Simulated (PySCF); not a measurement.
# C₆H₆N₂Se: vibronic structure

What do calculations give for the vibronic structure of C₆H₆N₂Se (`C#Cc1nc(CC)n[se]1`)?

Computed with PySCF 2.14.0 and routines of our own; the level stands in each step. Atoms count from 0.

## 1. The system as given

15 atoms, charge 0, multiplicity 1; geometry from: GFN2-xTB.

## 2. Vibronic structure: TDDFT B3LYP/def2-SVP

Job settings and geometry (Å):

```
{"job": {"kind": "vib", "xc": "B3LYP", "basis": "def2-SVP", "tda": false}, "charge": 0, "multiplicity": 1}
C      4.100129    -0.091478    -0.550750
C      2.953900    -0.359615    -0.302416
C      1.635012    -0.717553    -0.019782
N      0.686206     0.084485     0.333081
C     -0.480865    -0.558134     0.546638
C     -1.683079     0.222896     0.955907
C     -2.134407     1.155369    -0.167821
N     -0.551520    -1.852383     0.386770
Se     1.011485    -2.526356    -0.106300
H      5.096463     0.159744    -0.762756
H     -1.422731     0.815074     1.835688
H     -2.477468    -0.476803     1.215634
H     -2.987609     1.744927     0.158510
H     -1.325938     1.828052    -0.442858
H     -2.423991     0.579763    -1.043907
```

With the program's defaults for keys left out, this is: TDDFT B3LYP/def2-SVP vertical-gradient vibronic structure (displaced harmonic oscillators, Condon), gas phase.

Launch:

```console
> OMP_NUM_THREADS=1 python excited_run.py task.json out
```

This one command runs all jobs of the session in turn.

What it wrote:

```text
final grid: 63488 points
cycle   1  E = -2742.6303514643  dE =  6.219e-01  |g| = 5.791e-01  |ddm| = 4.912e+00
cycle   2  E = -2742.4747371391  dE =  1.556e-01  |g| = 9.959e-01  |ddm| = 1.831e+00
cycle   3  E = -2742.6965497314  dE = -2.218e-01  |g| = 2.300e-01  |ddm| = 1.271e+00
cycle   4  E = -2742.7099779729  dE = -1.343e-02  |g| = 5.370e-02  |ddm| = 2.936e-01
cycle   5  E = -2742.7104562981  dE = -4.783e-04  |g| = 3.445e-02  |ddm| = 9.412e-02
cycle   6  E = -2742.7107513695  dE = -2.951e-04  |g| = 9.293e-03  |ddm| = 4.609e-02
cycle   7  E = -2742.7107725995  dE = -2.123e-05  |g| = 2.300e-03  |ddm| = 1.135e-02
cycle   8  E = -2742.7107737550  dE = -1.155e-06  |g| = 6.326e-04  |ddm| = 2.598e-03
cycle   9  E = -2742.7107738389  dE = -8.388e-08  |g| = 2.966e-04  |ddm| = 9.368e-04
cycle  10  E = -2742.7107738557  dE = -1.687e-08  |g| = 1.828e-04  |ddm| = 4.629e-04
cycle  11  E = -2742.7107738640  dE = -8.261e-09  |g| = 2.985e-05  |ddm| = 1.975e-04
cycle  12  E = -2742.7107738642  dE = -2.192e-10  |g| = 1.348e-05  |ddm| = 4.626e-05
converged SCF energy = -2742.7107738642

Singlet excitations (eV, f): 4.178 (0.0010)  4.396 (0.1123)  4.508 (0.0007)  4.934 (0.0003)  5.299 (0.0901)  5.571 (0.0001)

State S1  4.1776 eV  f = 0.00099  H-1->L 0.98
  relaxed dipole 0.959 D, largest gradient of the excitation energy 0.0876 Eh/bohr
  mode    cm-1        S   lambda/meV  Raman
   32   1531.1    0.5017      95.2   1.000
   13    571.2    1.3235      93.7   0.367
   19    966.8    0.6448      77.3   0.513
   10    433.5    0.8042      43.2   0.128
   28   1433.3    0.2376      42.2   0.415
    7    314.3    1.0416      40.6   0.087
   33   2227.7    0.1200      33.2   0.507
   20   1040.0    0.1930      24.9   0.178
   16    685.0    0.1511      12.8   0.060
   29   1455.8    0.0657      11.9   0.118
   26   1330.8    0.0615      10.1   0.093
    8    336.0    0.2140       8.9   0.021
  reorganisation energy 0.5359 eV, total S 6.373, 0-0 3.6416 eV
  absorption maximum 4.116 eV, width 0.624 eV

State S2  4.3958 eV  f = 0.11229  H->L 0.90
  relaxed dipole 0.338 D, largest gradient of the excitation energy 0.0723 Eh/bohr
  mode    cm-1        S   lambda/meV  Raman
    9    347.1    3.8499     165.7   0.520
   12    511.6    1.5201      96.4   0.446
   13    571.2    0.7964      56.4   0.291
   33   2227.7    0.1797      49.6   1.000
   28   1433.3    0.2783      49.5   0.641
   26   1330.8    0.1871      30.9   0.372
   20   1040.0    0.1490      19.2   0.181
   21   1060.8    0.1426      18.8   0.180
   16    685.0    0.1660      14.1   0.087
   15    668.4    0.1507      12.5   0.075
   32   1531.1    0.0629      11.9   0.165
   10    433.5    0.1955      10.5   0.041
  reorganisation energy 0.5833 eV, total S 8.933, 0-0 3.8124 eV
  absorption maximum 4.336 eV, width 0.592 eV

State S5  5.2985 eV  f = 0.09011  H-3->L 0.80
  relaxed dipole 1.388 D, largest gradient of the excitation energy 0.0868 Eh/bohr
  mode    cm-1        S   lambda/meV  Raman
   32   1531.1    0.4404      83.6   0.732
   33   2227.7    0.2842      78.5   1.000
   28   1433.3    0.1105      19.6   0.161
    9    347.1    0.4379      18.8   0.037
   17    738.9    0.2024      18.5   0.078
   13    571.2    0.2489      17.6   0.058
    7    314.3    0.3455      13.5   0.024
   10    433.5    0.1695       9.1   0.023
   12    511.6    0.1012       6.4   0.019
   26   1330.8    0.0317       5.2   0.040
   29   1455.8    0.0273       4.9   0.041
   16    685.0    0.0532       4.5   0.018
  reorganisation energy 0.3036 eV, total S 3.172, 0-0 4.9949 eV
  absorption maximum 5.079 eV, width 0.530 eV

State T1  3.0358 eV  f = 0.00000  H->L 0.94
  relaxed dipole 0.916 D, largest gradient of the excitation energy 0.0857 Eh/bohr
  mode    cm-1        S   lambda/meV  Raman
   26   1330.8    0.9812     161.9   1.000
   28   1433.3    0.7948     141.2   0.940
   33   2227.7    0.2140      59.1   0.611
    9    347.1    1.3607      58.5   0.094
   13    571.2    0.6420      45.5   0.121
   20   1040.0    0.1640      21.1   0.102
   12    511.6    0.3276      20.8   0.049
   29   1455.8    0.1144      20.7   0.140
   32   1531.1    0.1070      20.3   0.144
   24   1223.8    0.0848      12.9   0.073
   16    685.0    0.1379      11.7   0.037
   10    433.5    0.1365       7.3   0.015
  reorganisation energy 0.6228 eV, total S 5.859, 0-0 2.4130 eV
  absorption maximum 2.983 eV, width 0.738 eV
```

Wall time 58 s (1 thread of Arm Neoverse V1, shared host); peak memory 1 GiB.

## 3. Vibronic structure: TDDFT B97-2/def2-SVP

Settings changed since step 2:

```diff
@@ -1,2 +1,2 @@
-{"job": {"kind": "vib", "xc": "B3LYP", "basis": "def2-SVP", "tda": false}, "charge": 0, "multiplicity": 1}
+{"job": {"kind": "vib", "xc": "B97-2", "basis": "def2-SVP", "tda": false}, "charge": 0, "multiplicity": 1}
 C      4.100129    -0.091478    -0.550750
```

Method: TDDFT B97-2/def2-SVP vertical-gradient vibronic structure (displaced harmonic oscillators, Condon), gas phase.

What it wrote:

```text
final grid: 63488 points
cycle   1  E = -2743.1240553954  dE =  6.167e-01  |g| = 5.168e-01  |ddm| = 4.816e+00
cycle   2  E = -2743.0153389913  dE =  1.087e-01  |g| = 8.531e-01  |ddm| = 1.609e+00
cycle   3  E = -2743.1804702559  dE = -1.651e-01  |g| = 2.001e-01  |ddm| = 1.098e+00
cycle   4  E = -2743.1904601845  dE = -9.990e-03  |g| = 5.002e-02  |ddm| = 2.579e-01
cycle   5  E = -2743.1908934474  dE = -4.333e-04  |g| = 3.067e-02  |ddm| = 8.194e-02
cycle   6  E = -2743.1911132290  dE = -2.198e-04  |g| = 8.444e-03  |ddm| = 3.968e-02
cycle   7  E = -2743.1911318586  dE = -1.863e-05  |g| = 1.784e-03  |ddm| = 1.049e-02
cycle   8  E = -2743.1911325895  dE = -7.309e-07  |g| = 5.482e-04  |ddm| = 2.306e-03
cycle   9  E = -2743.1911326568  dE = -6.723e-08  |g| = 1.172e-04  |ddm| = 6.340e-04
cycle  10  E = -2743.1911326575  dE = -7.603e-10  |g| = 1.139e-04  |ddm| = 2.647e-04
cycle  11  E = -2743.1911326608  dE = -3.257e-09  |g| = 2.680e-05  |ddm| = 1.313e-04
cycle  12  E = -2743.1911326609  dE = -1.610e-10  |g| = 1.062e-05  |ddm| = 3.333e-05
converged SCF energy = -2743.1911326609

Singlet excitations (eV, f): 4.223 (0.0009)  4.424 (0.1156)  4.557 (0.0005)  4.993 (0.0003)  5.352 (0.0952)  5.649 (0.0002)

State S1  4.2232 eV  f = 0.00095  H-1->L 0.98
  relaxed dipole 1.016 D, largest gradient of the excitation energy 0.0906 Eh/bohr
  mode    cm-1        S   lambda/meV  Raman
   13    571.2    1.4688     104.0   0.389
   32   1531.1    0.5257      99.8   1.000
   19    966.8    0.6919      82.9   0.525
   28   1433.3    0.2466      43.8   0.411
    7    314.3    1.0649      41.5   0.085
   10    433.5    0.7152      38.4   0.109
   33   2227.7    0.1183      32.7   0.476
   20   1040.0    0.2257      29.1   0.198
   16    685.0    0.1641      13.9   0.062
   29   1455.8    0.0683      12.3   0.117
   26   1330.8    0.0610      10.1   0.088
   22   1075.2    0.0714       9.5   0.067
  reorganisation energy 0.5638 eV, total S 6.686, 0-0 3.6594 eV
  absorption maximum 4.161 eV, width 0.638 eV

State S2  4.4236 eV  f = 0.11556  H->L 0.90
  relaxed dipole 0.310 D, largest gradient of the excitation energy 0.0727 Eh/bohr
  mode    cm-1        S   lambda/meV  Raman
    9    347.1    3.8725     166.6   0.519
   12    511.6    1.5064      95.6   0.439
   13    571.2    0.8382      59.4   0.304
   28   1433.3    0.2860      50.8   0.654
   33   2227.7    0.1811      50.0   1.000
   26   1330.8    0.1938      32.0   0.382
   20   1040.0    0.1520      19.6   0.183
   21   1060.8    0.1481      19.5   0.185
   16    685.0    0.1590      13.5   0.083
   15    668.4    0.1581      13.1   0.079
   32   1531.1    0.0630      12.0   0.164
   10    433.5    0.1893      10.2   0.040
  reorganisation energy 0.5904 eV, total S 8.962, 0-0 3.8332 eV
  absorption maximum 4.365 eV, width 0.598 eV

State S5  5.3519 eV  f = 0.09524  H-3->L 0.81
  relaxed dipole 1.447 D, largest gradient of the excitation energy 0.0883 Eh/bohr
  mode    cm-1        S   lambda/meV  Raman
   32   1531.1    0.4560      86.6   0.732
   33   2227.7    0.2942      81.3   1.000
   28   1433.3    0.1145      20.3   0.161
   17    738.9    0.2084      19.1   0.078
   13    571.2    0.2561      18.1   0.057
    9    347.1    0.3847      16.6   0.032
    7    314.3    0.3365      13.1   0.023
   10    433.5    0.1662       8.9   0.021
   26   1330.8    0.0368       6.1   0.045
   12    511.6    0.0914       5.8   0.016
   29   1455.8    0.0282       5.1   0.041
   16    685.0    0.0551       4.7   0.018
  reorganisation energy 0.3090 eV, total S 3.185, 0-0 5.0429 eV
  absorption maximum 5.317 eV, width 0.538 eV

State T1  3.0794 eV  f = 0.00000  H->L 0.95
  relaxed dipole 0.872 D, largest gradient of the excitation energy 0.0862 Eh/bohr
  mode    cm-1        S   lambda/meV  Raman
   26   1330.8    0.9916     163.6   1.000
   28   1433.3    0.8039     142.9   0.940
    9    347.1    1.4473      62.3   0.099
   33   2227.7    0.2080      57.4   0.588
   13    571.2    0.6918      49.0   0.129
   12    511.6    0.3612      22.9   0.054
   20   1040.0    0.1725      22.2   0.106
   29   1455.8    0.1149      20.7   0.139
   32   1531.1    0.1014      19.2   0.135
   24   1223.8    0.0864      13.1   0.074
   16    685.0    0.1463      12.4   0.039
   10    433.5    0.1298       7.0   0.014
  reorganisation energy 0.6359 eV, total S 6.071, 0-0 2.4436 eV
  absorption maximum 3.024 eV, width 0.742 eV
```

It took 58 s on 1 thread of Arm Neoverse V1, shared host; peak memory 1.1 GiB.

## 4. What came out

| quantity | value |
| --- | --- |
| S1: vertical, reorganisation, 0-0, total S (step 2, TDDFT B3LYP/def2-SVP, modes from GFN2-xTB) | 4.18, 0.54, 3.64 eV; 6.4 |
| S2: vertical, reorganisation, 0-0, total S (step 2, TDDFT B3LYP/def2-SVP, modes from GFN2-xTB) | 4.40, 0.58, 3.81 eV; 8.9 |
| S5: vertical, reorganisation, 0-0, total S (step 2, TDDFT B3LYP/def2-SVP, modes from GFN2-xTB) | 5.30, 0.30, 4.99 eV; 3.2 |
| S1: vertical, reorganisation, 0-0, total S (step 3, TDDFT B97-2/def2-SVP, modes from GFN2-xTB) | 4.22, 0.56, 3.66 eV; 6.7 |
| S2: vertical, reorganisation, 0-0, total S (step 3, TDDFT B97-2/def2-SVP, modes from GFN2-xTB) | 4.42, 0.59, 3.83 eV; 9.0 |
| S5: vertical, reorganisation, 0-0, total S (step 3, TDDFT B97-2/def2-SVP, modes from GFN2-xTB) | 5.35, 0.31, 5.04 eV; 3.2 |

What this shows: Steps that list no spin-orbit terms leave them out, which matters at and beside the heavy atoms. The vibronic model keeps the ground-state modes (from xTB) and shifts them along the gradient alone, so it can miss much of the relaxation that a full optimisation finds.
